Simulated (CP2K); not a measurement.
# AlCNCl2 (AlCl2(CN)) at GFN2-xTB

What is the energy difference between two shapes of AlCNCl2 (AlCl2(CN)) at GFN2-xTB? 

The results are computed with CP2K 2026.2.

### 1 The structure to begin with

AlCNCl2: 5 atoms, total charge 0, spin state singlet. As SMILES, `N#[C][Al]([Cl])[Cl]`. The shape comes from GFN2-xTB, which is rough for such elements, and wasn't checked as a minimum.

Bond lengths: Al1–Cl2 2.017 Å, Al1–Cl3 2.018 Å, Al1–C4 1.975 Å, C4–N5 1.149 Å. Angles: Cl2–Al1–Cl3 128.5°, Cl2–Al1–C4 115.7°, Cl3–Al1–C4 115.8°, Al1–C4–N5 179.9°.

### 2 A single-point energy at GFN2-xTB

molecule.xyz reads:

```xyz
5

Al     0.333570     0.579810     0.007900
Cl     2.345090     0.433060     0.055720
Cl    -0.803880     2.246160    -0.020940
C     -0.650450    -1.131930    -0.014350
N     -1.224330    -2.127090    -0.028330
```

gas.inp reads:

```
&global
    project gas
    run_type ENERGY
    print_level MEDIUM
&end global

&force_eval
    method QUICKSTEP
    &dft
        &qs
            method XTB
            eps_default 1.0E-10
            &xtb
                gfn_type TBLITE
                &tblite
                    method GFN2
                &end tblite
                check_atomic_charges F
            &end xtb
        &end qs
        &poisson
            periodic NONE
            poisson_solver ANALYTIC
        &end poisson
        &scf
            scf_guess ATOMIC
            eps_scf 1.0E-07
            max_scf 150
            added_mos 8
            &diagonalization
                algorithm STANDARD
            &end diagonalization
            &mixing
                method DIRECT_P_MIXING
                alpha 0.4
            &end mixing
            &smear ON
                method FERMI_DIRAC
                electronic_temperature [K] 300
            &end smear
        &end scf
        &print
            &moments
                periodic F
                reference COM
                max_moment 1
            &end moments
            &mo ON
                energies T
                occupation_numbers T
                ndigits 6
                &each
                    qs_scf 0
                &end each
                add_last NUMERIC
            &end mo
            &hirshfeld OFF
            &end hirshfeld
        &end print
    &end dft
    &subsys
        &cell
            abc 15.6 16.4 12.1
            periodic NONE
        &end cell
        &topology
            coord_file_name molecule.xyz
            coord_file_format XYZ
            &center_coordinates
            &end center_coordinates
        &end topology
    &end subsys
&end force_eval
```

Run with:

```sh
$ OMP_NUM_THREADS=1 cp2k.psmp gas.inp > gas.out
```

Output:

```text
CP2K| version string:                                       CP2K version 2026.2
[...]
 GLOBAL| Method name                                                        CP2K
[...]
 GLOBAL| Run type                                                         ENERGY
[...]
                             - Atoms:                                          5
[...]
                             - Spherical basis functions:                     35
[...]
 Number of electrons:                                                         26
[...]
  *** SCF run converged in    24 steps ***
[...]
  Fermi energy:                                                -0.30645809914093
[...]
 TB_DIPOLE| Moment [Debye]          0.75832867       1.31856731       0.01831774
 TB_DIPOLE| Derivative [a.u.]       0.00000000       0.00000000       0.00000000
[...]
 ENERGY| Total FORCE_EVAL ( QS ) energy [hartree]            -15.317781471987757
[...]
```

Run time: 0.99 s. Hardware: 1 thread of Intel Xeon 6975P-C (Granite Rapids), shared host; peak memory 0.18 GiB.

### 3 The distorted shape

molecule.xyz reads:

```xyz
5

Al     0.377803     0.552538     0.026694
Cl     2.409791     0.498329     0.231967
Cl    -0.715394     2.260315    -0.095679
C     -0.810343    -1.011281    -0.065488
N     -1.292772    -2.222471    -0.026687
```

run.inp reads:

```
&GLOBAL
 PROJECT run
 RUN_TYPE ENERGY
 PRINT_LEVEL MEDIUM
&END GLOBAL

&FORCE_EVAL
 METHOD QS
 &DFT
  # Quickstep
  &QS
   METHOD XTB
   EPS_DEFAULT 1.0E-10
   &XTB
    GFN_TYPE TBLITE
    &TBLITE
     METHOD GFN2
    &END TBLITE
    CHECK_ATOMIC_CHARGES F
   &END XTB
  &END QS
  &POISSON
   PERIODIC NONE
   POISSON_SOLVER ANALYTIC
  &END POISSON
  # SCF settings
  &SCF
   SCF_GUESS ATOMIC
   EPS_SCF 1.0E-07
   MAX_SCF 150
   ADDED_MOS 8
   &DIAGONALIZATION
    ALGORITHM STANDARD
   &END DIAGONALIZATION
   &MIXING
    METHOD DIRECT_P_MIXING
    ALPHA 0.4
   &END MIXING
   &SMEAR ON
    METHOD FERMI_DIRAC
    ELECTRONIC_TEMPERATURE [K] 300
   &END SMEAR
  &END SCF
  # extra output
  &PRINT
   &MOMENTS
    PERIODIC F
    REFERENCE COM
    MAX_MOMENT 1
   &END MOMENTS
   &MO ON
    ENERGIES T
    OCCUPATION_NUMBERS T
    NDIGITS 6
    &EACH
     QS_SCF 0
    &END EACH
    ADD_LAST NUMERIC
   &END MO
   &HIRSHFELD OFF
   &END HIRSHFELD
  &END PRINT
 &END DFT
 # atoms, cell and kinds
 &SUBSYS
  # vacuum box
  &CELL
   ABC 15.7 16.5 12.3
   PERIODIC NONE
  &END CELL
  &TOPOLOGY
   COORD_FILE_NAME molecule.xyz
   COORD_FILE_FORMAT XYZ
   &CENTER_COORDINATES
   &END CENTER_COORDINATES
  &END TOPOLOGY
 &END SUBSYS
&END FORCE_EVAL
```

Run with:

```sh
$ OMP_NUM_THREADS=1 cp2k.psmp run.inp > run.out
```

Output:

```text
CP2K| version string:                                       CP2K version 2026.2
[...]
 GLOBAL| Method name                                                        CP2K
[...]
 GLOBAL| Run type                                                         ENERGY
[...]
                             - Atoms:                                          5
[...]
                             - Spherical basis functions:                     35
[...]
 Number of electrons:                                                         26
[...]
  *** SCF run converged in    30 steps ***
[...]
  Fermi energy:                                                -0.33995934058427
[...]
 TB_DIPOLE| Moment [Debye]          1.27211886       1.15532411       0.04583619
 TB_DIPOLE| Derivative [a.u.]       0.00000000       0.00000000       0.00000000
[...]
 ENERGY| Total FORCE_EVAL ( QS ) energy [hartree]            -15.276300583951860
[...]
```

Run time: 0.99 s. Hardware: 1 thread of Intel Xeon 6975P-C (Granite Rapids), shared host; peak memory 0.19 GiB.

### 4 Outcome

Level: GFN2-xTB.

| quantity | value |
| --- | --- |
| first shape: total energy | -15.31778 Eh |
| first shape: dipole moment (from atomic charges alone) | 1.52 D |
| first shape: HOMO energy | -11.38 eV |
| first shape: LUMO energy | -7.44 eV |
| first shape: HOMO–LUMO gap | 3.94 eV |
| distorted shape: total energy | -15.27630 Eh |
| distorted shape: dipole moment (from atomic charges alone) | 1.72 D |
| distorted shape: HOMO energy | -11.69 eV |
| distorted shape: LUMO energy | -8.35 eV |
| distorted shape: HOMO–LUMO gap | 3.34 eV |
| energy change with the atoms displaced | 1.129 eV |

With the atoms displaced the energy rises by 1.13 eV (26 kcal/mol). The dipole (first shape) comes from point charges on the atoms alone, without atomic dipoles, so it is partial. The dipole (distorted shape) comes from point charges on the atoms alone, without atomic dipoles, so it is partial.
